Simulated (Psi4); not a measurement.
# USVWN5/6-311+G(d,p) run of AlClOF (SMILES [O][Al]([F])[Cl])

What is the vertical doublet–quartet gap of AlClOF at USVWN5/6-311+G**? 

The results are computed with Psi4 1.11.

6 further runs of the same task are left out: 6 that didn't finish.

**1. The molecule**

AlClOF has 4 atoms, charge 0, and is taken as a doublet. SMILES: `[O][Al]([F])[Cl]`. Geometry: relaxed at PBE0-D4/def2-TZVP.

Bond lengths: O1–Al2 1.724 Å, Al2–F3 1.632 Å, Al2–Cl4 2.063 Å. Angles: O1–Al2–F3 118.6°, O1–Al2–Cl4 118.4°, F3–Al2–Cl4 122.9°.

**2. Energy and gradient at USVWN5/6-311+G(d,p)**

Contents of input.dat:

```
memory 1600 MB

molecule {
  0 2
  O
  Al 1 1.724203
  F 2 1.632232 1 118.6296
  Cl 2 2.063216 3 122.92589 1 -179.99948
  symmetry c1
}

set {
  basis                6-311+G**
  reference            uks
  puream               true
  e_convergence        1e-09
  d_convergence        1e-08
  scf_type             pk
  dft_radial_points    99
  dft_spherical_points 590
  maxiter              200
}

result, w = gradient('scf', dft_functional={"name": "SVWN5", "x_functionals": {"LDA_X": {}}, "c_functionals": {"LDA_C_VWN": {}}}, return_wfn=True)
```

Launch:

```
psi4 input.dat output.dat -n 1
```

output.dat:

```text
[...]
  Running in c1 symmetry.
[...]
  Nuclear repulsion =  186.705670359518507
[...]
  Multiplicity = 2
[...]
  Nalpha       = 24
  Nbeta        = 23
[...]
    Number of basis functions: 104
[...]
   @UKS iter   1:  -873.42209482131602    1.38452e-01   1.16495e-02 ADIIS/DIIS
[...]
   @UKS iter  15:  -874.17659457523905   -1.03455e-11   8.66013e-09 DIIS
[...]
   @S^2 Observed:                7.536707032E-01
[...]
    Orbital Energies [Eh]
    ---------------------
    Alpha Occupied:
       1A   -100.383086     2A    -55.181403     3A    -24.091328
       4A    -18.675764     5A     -9.183795     6A     -7.041679
       7A     -7.037133     8A     -7.036329     9A     -3.973537
      10A     -2.605362    11A     -2.601991    12A     -2.600240
      13A     -1.080213    14A     -0.892160    15A     -0.784956
      16A     -0.454429    17A     -0.411413    18A     -0.397565
      19A     -0.395829    20A     -0.370269    21A     -0.357097
      22A     -0.341849    23A     -0.332197    24A     -0.321068
    Alpha Virtual:
      25A     -0.098727    26A     -0.061369    27A      0.010077
[...]
  @UKS Final Energy:  -874.17659457523905
   => Energetics <=
    Nuclear Repulsion Energy =            186.7056703595185070
    One-Electron Energy =               -1586.9308876302516182
    Two-Electron Energy =                 588.2268552922241724
    DFT Exchange-Correlation Energy =     -62.1782325967301333
    Empirical Dispersion Energy =           0.0000000000000000
    VV10 Nonlocal Energy =                  0.0000000000000000
    Total Energy =                       -874.1765945752390508
[...]
 Multipole Moments:
 ------------------------------------------------------------------------------------
     Multipole            Electronic (a.u.)      Nuclear  (a.u.)        Total (a.u.)
 ------------------------------------------------------------------------------------
 L = 1.  Multiply by 2.5417464519 to convert [e a0] to [Debye]
 Dipole X            :         -0.0000095            0.0000014           -0.0000081
 Dipole Y            :         -0.4779437            0.7299738            0.2520302
 Dipole Z            :          1.3817563           -1.0246791            0.3570772
 Magnitude           :                                                    0.4370621
[...]
  -Total Gradient:
     Atom            X                  Y                   Z
    ------   -----------------  -----------------  -----------------
       1        0.000000100507    -0.002375709054    -0.000740014151
       2       -0.000000310926    -0.010055159952     0.008937051739
       3        0.000000123970     0.013443550146    -0.008716813979
       4        0.000000088281    -0.001016089937     0.000565968308
[...]
```

It took 23 s on 1 thread of Intel Xeon Platinum 8488C (Sapphire Rapids), shared host; peak memory 0.56 GiB.

**3. The quartet: a single-point energy at USVWN5/6-311+G(d,p)**

Contents of alclfo.xyz:

```xyz
4
AlClFO
O      0.993300     0.591700     1.294800
Al     0.061900    -0.095200     0.016700
F      0.278100    -1.671200    -0.348900
Cl    -1.277700     1.114400    -0.982900
```

Contents of run.py:

```python
import psi4

psi4.set_memory(1600000000)
psi4.set_num_threads(1)
psi4.core.set_output_file('output.dat', False)

with open('alclfo.xyz') as f:
    atoms = ''.join(f.readlines()[2:])
m = psi4.geometry('0 4\n' + atoms + 'symmetry c1\nno_reorient\nno_com')

psi4.set_options({
    'basis': '6-311+G**',
    'reference': 'uks',
    'puream': True,
    'e_convergence': 1e-09,
    'd_convergence': 1e-08,
    'scf_type': 'pk',
    'dft_radial_points': 99,
    'dft_spherical_points': 590,
    'maxiter': 200,
})

E, wfn = psi4.energy('scf', dft_functional={"name": "SVWN5", "x_functionals": {"LDA_X": {}}, "c_functionals": {"LDA_C_VWN": {}}}, molecule=m, return_wfn=True)
psi4.oeprop(wfn, 'QUADRUPOLE', 'DIPOLE', 'MULLIKEN_CHARGES', title='SCF')
print(f'scf energy: {E:.10f} Eh')
```

Launch:

```
python run.py
```

output.dat:

```text
[...]
  Running in c1 symmetry.
[...]
  Nuclear repulsion =  186.705653566765818
[...]
  Multiplicity = 4
[...]
  Nalpha       = 25
  Nbeta        = 22
[...]
    Number of basis functions: 104
[...]
   @UKS iter   1:  -872.79755623912513    7.62986e-01   1.29451e-02 DIIS/ADIIS
[...]
   @UKS iter  23:  -873.96286988393319   -7.95808e-12   4.71405e-09 DIIS
[...]
   @S^2 Observed:                3.754194898E+00
[...]
    Orbital Energies [Eh]
    ---------------------
    Alpha Occupied:
       1A   -100.423156     2A    -55.163139     3A    -24.085181
       4A    -18.780240     5A     -9.224247     6A     -7.081163
       7A     -7.078716     8A     -7.078033     9A     -3.956226
      10A     -2.585875    11A     -2.585732    12A     -2.584996
      13A     -1.072497    14A     -0.985996    15A     -0.823365
      16A     -0.473027    17A     -0.452826    18A     -0.446713
      19A     -0.428849    20A     -0.411666    21A     -0.390825
      22A     -0.388825    23A     -0.373896    24A     -0.371974
      25A     -0.120839
    Alpha Virtual:
[...]
  @UKS Final Energy:  -873.96286988393319
   => Energetics <=
    Nuclear Repulsion Energy =            186.7056535667658181
    One-Electron Energy =               -1585.7410465712910081
    Two-Electron Energy =                 587.1609605426924645
    DFT Exchange-Correlation Energy =     -62.0884374221003270
    Empirical Dispersion Energy =           0.0000000000000000
    VV10 Nonlocal Energy =                  0.0000000000000000
    Total Energy =                       -873.9628698839331946
[...]
 Multipole Moments:
 ------------------------------------------------------------------------------------
     Multipole            Electronic (a.u.)      Nuclear  (a.u.)        Total (a.u.)
 ------------------------------------------------------------------------------------
 L = 1.  Multiply by 2.5417464519 to convert [e a0] to [Debye]
 Dipole X            :         19.5528341          -19.7795744           -0.2267403
 Dipole Y            :        -13.2819959           13.9839733            0.7019775
 Dipole Z            :         17.5457242          -17.5251311            0.0205931
 Magnitude           :                                                    0.7379753
 L = 2.  Multiply by 1.3450342976 to convert [e a0^2] to [Debye ang]
 Quadrupole XX       :       -156.7630492          129.9575502          -26.8054990
 Quadrupole XY       :         84.9000176          -84.8604277            0.0395899
[...]
  Mulliken Charges: (a.u.)
   Center  Symbol    Alpha    Beta     Spin     Total
       1     O     4.45369  3.20629  1.24740  0.34003
       2    AL     7.87792  6.06064  1.81728 -0.93856
       3     F     4.49383  4.52133 -0.02750 -0.01516
       4    CL     8.17456  8.21174 -0.03718  0.61370
   Total alpha = 25.00000, Total beta = 22.00000, Total charge = -0.00000
```

The script printed:

```text
scf energy: -873.9628698839 Eh
```

Wall time 23 s (1 thread of Intel Xeon Platinum 8488C (Sapphire Rapids), shared host); peak memory 0.56 GiB.

**4. Outcome**

At USVWN5/6-311+G**:

```
                                        quantity          value
                           doublet: total energy  -874.17659 Eh
                          doublet: dipole moment         1.11 D
     doublet: HOMO energy (highest over α and β)       -8.04 eV
      doublet: LUMO energy (lowest over α and β)       -7.69 eV
                                   doublet: ⟨S²⟩          0.754
               doublet: largest force on an atom     0.824 eV/Å
                           quartet: total energy  -873.96287 Eh
                          quartet: dipole moment         1.88 D
     quartet: HOMO energy (highest over α and β)       -3.29 eV
                                   quartet: ⟨S²⟩          3.754
vertical energy of the quartet above the doublet       5.816 eV
```

At this shape the quartet lies 5.82 eV (134 kcal/mol) above the doublet. The largest force (doublet) is 0.82 eV/Å: the shape isn't a stationary point for this species at this level. Mulliken charges (quartet) run from -0.94 on Al2 to +0.61 on Cl4; in a basis this large or diffuse they mean little.
